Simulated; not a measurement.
**F2ISi: rigid scan of one bond length**

The task is a rigid scan of one bond length, for F2ISi. SMILES: F[Si](F)I.

Computed with an electronic-structure code through its Python package. Level of theory: CAM-B3LYP/def2-SVP.

## Step 1: The system

Bond lengths: F1–Si2 1.609 Å, Si2–F3 1.576 Å, Si2–I4 2.441 Å. Angles: F1–Si2–F3 106.2°, F1–Si2–I4 111.8°, F3–Si2–I4 106.6°.

No structure file is read: the coordinates are typed or built in the script.

## Step 2: The code

scan_f2isi.py reads:

```python
"""Stretching a bond of F2ISi, the rest held rigid."""

import warnings

import dft
import numpy as np

warnings.simplefilter("ignore", dft.DeckWarning)

mol = (
    dft.Crystal.molecule()
    .atom("F", (-0.8907, -1.1949, 0.6651))
    .atom("Si", (0.0037, 0.1333, 0.5039))
    .atom("F", (1.4936, -0.3559, 0.3444))
    .atom("I", (-0.551, 1.3571, -1.5336))
)

symbols = [site.symbol for site in mol.cartesian_sites]
start = np.array([site.position_ang for site in mol.cartesian_sites])
axis = (start[2] - start[1]) / np.linalg.norm(start[2] - start[1])
moving = [2]
lengths, energies = [1.387, 1.45, 1.513, 1.576, 1.639, 1.702, 1.765, 1.86], []
for length in lengths:
    xyz = start.copy()
    xyz[moving] += (length - np.linalg.norm(start[2] - start[1])) * axis
    point = dft.Crystal.molecule()
    for symbol, place in zip(symbols, xyz):
        point = point.atom(symbol, place.tolist())
    setup = (
        point.calculation()
        .basis(gaussian="def2-SVP")
        .functional("cam_b3lyp")
        .spin("collinear", total=1)
    )
    rep = setup.run(threads=1, pin="off").report
    energies.append(rep["free_energy_ev"])
    print(f"r = {length:6.3f} A  E = {energies[-1]:.5f} eV  <S^2> = {abs(rep['mean_field']['state']['spin_squared']):.3f}")

# quartic fit about the minimum
fit = np.polynomial.Polynomial.fit(lengths, np.array(energies) - min(energies), 4).convert()
roots = [r.real for r in fit.deriv().roots() if abs(r.imag) < 1e-9 and fit.deriv(2)(r.real) > 0]
r_e = min(roots, key=lambda r: abs(r - lengths[int(np.argmin(energies))]))
print(f"minimum of the fit at {r_e:.4f} A, force constant {fit.deriv(2)(r_e):.2f} eV/A^2")
```

## Step 3: The calls as engine input

The package turns the script's settings into the engine's input (first run):

```yaml
crystal:
  periodic: [false, false, false]
  atoms:
    - { symbol: F, position_ang: [-0.8907, -1.1949, 0.6651] }
    - { symbol: Si, position_ang: [0.0037, 0.1333, 0.5039] }
    - { symbol: F, position_ang: [1.3147188402292966, -0.29716541153109055, 0.3635499731414371] }
    - { symbol: I, position_ang: [-0.551, 1.3571, -1.5336] }
basis:
  gaussian:
    orbitals: def2-SVP
hamiltonian:
  xc: cam_b3lyp
magnetization:
  spin_polarized: true
  initial_magnetization: 1.0
```

## Step 4: Running it

Command:

```sh
$ python scan_f2isi.py
```

What it wrote:

```text
r =  1.387 A  E = -21405.71301 eV  <S^2> = 0.754
r =  1.450 A  E = -21406.45576 eV  <S^2> = 0.754
r =  1.513 A  E = -21406.87235 eV  <S^2> = 0.754
r =  1.576 A  E = -21407.05300 eV  <S^2> = 0.754
r =  1.639 A  E = -21407.06405 eV  <S^2> = 0.754
r =  1.702 A  E = -21406.95458 eV  <S^2> = 0.755
r =  1.765 A  E = -21406.76118 eV  <S^2> = 0.755
r =  1.860 A  E = -21406.36945 eV  <S^2> = 0.755
minimum of the fit at 1.6106 A, force constant 35.18 eV/A^2
```

Wall time 22 s (1 thread of Intel Xeon 6975P-C (Granite Rapids), shared host); peak memory 0.3 GiB.

## Step 5: What changed from run to run

The engine's inputs for some of the other runs:

Run 2, against run 1:

```diff
@@ -6 +6 @@
-    - { symbol: F, position_ang: [1.3147188402292966, -0.29716541153109055, 0.3635499731414371] }
+    - { symbol: F, position_ang: [1.3742676411914059, -0.31671791400150057, 0.3571750259950136] }
```

Run 5, against run 1:

```diff
@@ -6 +6 @@
-    - { symbol: F, position_ang: [1.3147188402292966, -0.29716541153109055, 0.3635499731414371] }
+    - { symbol: F, position_ang: [1.552914044077734, -0.37537542141273067, 0.3380501845557429] }
```

Run 7, against run 1:

```diff
@@ -6 +6 @@
-    - { symbol: F, position_ang: [1.3147188402292966, -0.29716541153109055, 0.3635499731414371] }
+    - { symbol: F, position_ang: [1.6720116460019525, -0.4144804263535507, 0.32530029026289586] }
```

## Step 6: Run by run

One row for each of the 8 runs:

| run | distance (Å) | energy from run 5 (eV) | <S²> | SCF cycles | CPU time (s) |
| --- | --- | --- | --- | --- | --- |
| 1 | 1.39 | 1.3510 | 0.75 | 19 | 2.5 |
| 2 | 1.45 | 0.6083 | 0.75 | 20 | 2.6 |
| 3 | 1.51 | 0.1917 | 0.75 | 20 | 2.5 |
| 4 | 1.58 | 0.0110 | 0.75 | 20 | 2.5 |
| 5 | 1.64 | 0.0000 | 0.75 | 19 | 2.5 |
| 6 | 1.70 | 0.1095 | 0.75 | 20 | 2.6 |
| 7 | 1.76 | 0.3029 | 0.75 | 20 | 2.9 |
| 8 | 1.86 | 0.6946 | 0.76 | 20 | 3 |

## Step 7: What came out

| quantity | value |
| --- | --- |
| bond length at the fit's minimum | 1.6106 Å |
| runs compared | 8 |
| range of energy | 1.351 eV |
| lowest point, distance (Å) | 1.64 |

The curve has its lowest point inside the range, at 1.64. The ends stand 1.35 and 0.695 eV above it. Notes:
- The rest of the molecule is held rigid at a force-field or estimated start geometry, and the basis set is modest; single-reference methods fail as a bond breaks.
- def2 sets replace the cores of elements past krypton by effective core potentials.
- The species is open-shell (spin multiplicity 2).
